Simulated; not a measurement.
# InHg7F16: the cost of one run

Program: an electronic-structure code. Level of theory: DFT, PBE, plane-wave PAW, default files, scalar-relativistic, as far as a step names no other. These are calculated values, not measurements.

### 1 The starting structure

The structure is cubic, space group Fm-3m (No. 225). Conventional cell: a = 11.113 Å, b = 11.113 Å, c = 11.113 Å, α = 90.00°, β = 90.00°, γ = 90.00°. Around In (site symmetry m-3m) lie 8 F at 2.41 Å. Hg (site symmetry mmm) has 8 F at 2.41 Å as nearest neighbours. Around Hg (site symmetry m-3m) lie 8 F at 2.41 Å. Around F (site symmetry 3m) lie 4 Hg at 2.41 Å. Around F (site symmetry 3m) lie 3 Hg at 2.41 Å and 1 In at 2.41 Å.

Structure file:

```
In Hg F
1.0
     0.00000    5.55636    5.55636
     5.55636    0.00000    5.55636
     5.55636    5.55636    0.00000
In Hg F
1 7 16
Direct
  0.00000 0.00000 0.00000
  0.00000 0.00000 0.50000
  0.00000 0.50000 0.00000
  0.00000 0.50000 0.50000
  0.50000 0.00000 0.00000
  0.50000 0.00000 0.50000
  0.50000 0.50000 0.00000
  0.50000 0.50000 0.50000
  0.37500 0.37500 0.37500
  0.37500 0.37500 0.87500
  0.37500 0.87500 0.37500
  0.37500 0.87500 0.87500
  0.87500 0.37500 0.37500
  0.87500 0.37500 0.87500
  0.87500 0.87500 0.37500
  0.87500 0.87500 0.87500
  0.12500 0.12500 0.12500
  0.12500 0.12500 0.62500
  0.12500 0.62500 0.12500
  0.12500 0.62500 0.62500
  0.62500 0.12500 0.12500
  0.62500 0.12500 0.62500
  0.62500 0.62500 0.12500
  0.62500 0.62500 0.62500
```

Atom 1 of the input is the impurity.

### 2 Single point at the given positions

input.yaml reads:

```yaml
crystal:
  lattice:
    - [0.0, 5.556361844, 5.556361844]
    - [5.556361844, 0.0, 5.556361844]
    - [5.556361844, 5.556361844, 0.0]
  atoms:
    - { symbol: In, position: [0.0, 0.0, 0.0] }
    - { symbol: Hg, position: [0.0, 0.0, 0.5] }
    - { symbol: Hg, position: [0.0, 0.5, 0.0] }
    - { symbol: Hg, position: [0.0, 0.5, 0.5] }
    - { symbol: Hg, position: [0.5, 0.0, 0.0] }
    - { symbol: Hg, position: [0.5, 0.0, 0.5] }
    - { symbol: Hg, position: [0.5, 0.5, 0.0] }
    - { symbol: Hg, position: [0.5, 0.5, 0.5] }
    - { symbol: F, position: [0.375, 0.375, 0.375] }
    - { symbol: F, position: [0.375, 0.375, 0.875] }
    - { symbol: F, position: [0.375, 0.875, 0.375] }
    - { symbol: F, position: [0.375, 0.875, 0.875] }
    - { symbol: F, position: [0.875, 0.375, 0.375] }
    - { symbol: F, position: [0.875, 0.375, 0.875] }
    - { symbol: F, position: [0.875, 0.875, 0.375] }
    - { symbol: F, position: [0.875, 0.875, 0.875] }
    - { symbol: F, position: [0.125, 0.125, 0.125] }
    - { symbol: F, position: [0.125, 0.125, 0.625] }
    - { symbol: F, position: [0.125, 0.625, 0.125] }
    - { symbol: F, position: [0.125, 0.625, 0.625] }
    - { symbol: F, position: [0.625, 0.125, 0.125] }
    - { symbol: F, position: [0.625, 0.125, 0.625] }
    - { symbol: F, position: [0.625, 0.625, 0.125] }
    - { symbol: F, position: [0.625, 0.625, 0.625] }
total_charge: 1
kpoints:
  mp_grid: { grid: [3, 3, 3] }
scf:
  occupations: { method: fermi_dirac, width: 0.01 }
hamiltonian:
  xc: pbe
  pseudopotentials: { kind: paw }
output:
  forces: true
  stress: true
  populations: true
  efg:
    quadrupole_moments_barn: { In: 0.772, Hg: 0.387 }
    contact_densities: true
  write_density: true
  write_potential: true
  elf: true
  volumetric_format: npy
```

Run with:

```
> dft run input.yaml --threads 1 --pin off --max-ram 3072MiB --backend cpu --events-out ev --progress --plain --runs-dir out
```

What time and memory should one allow on 1 thread of AMD EPYC 9R14 (Zen 4), shared host?

About 18 s, with a peak of 0.84 GiB.
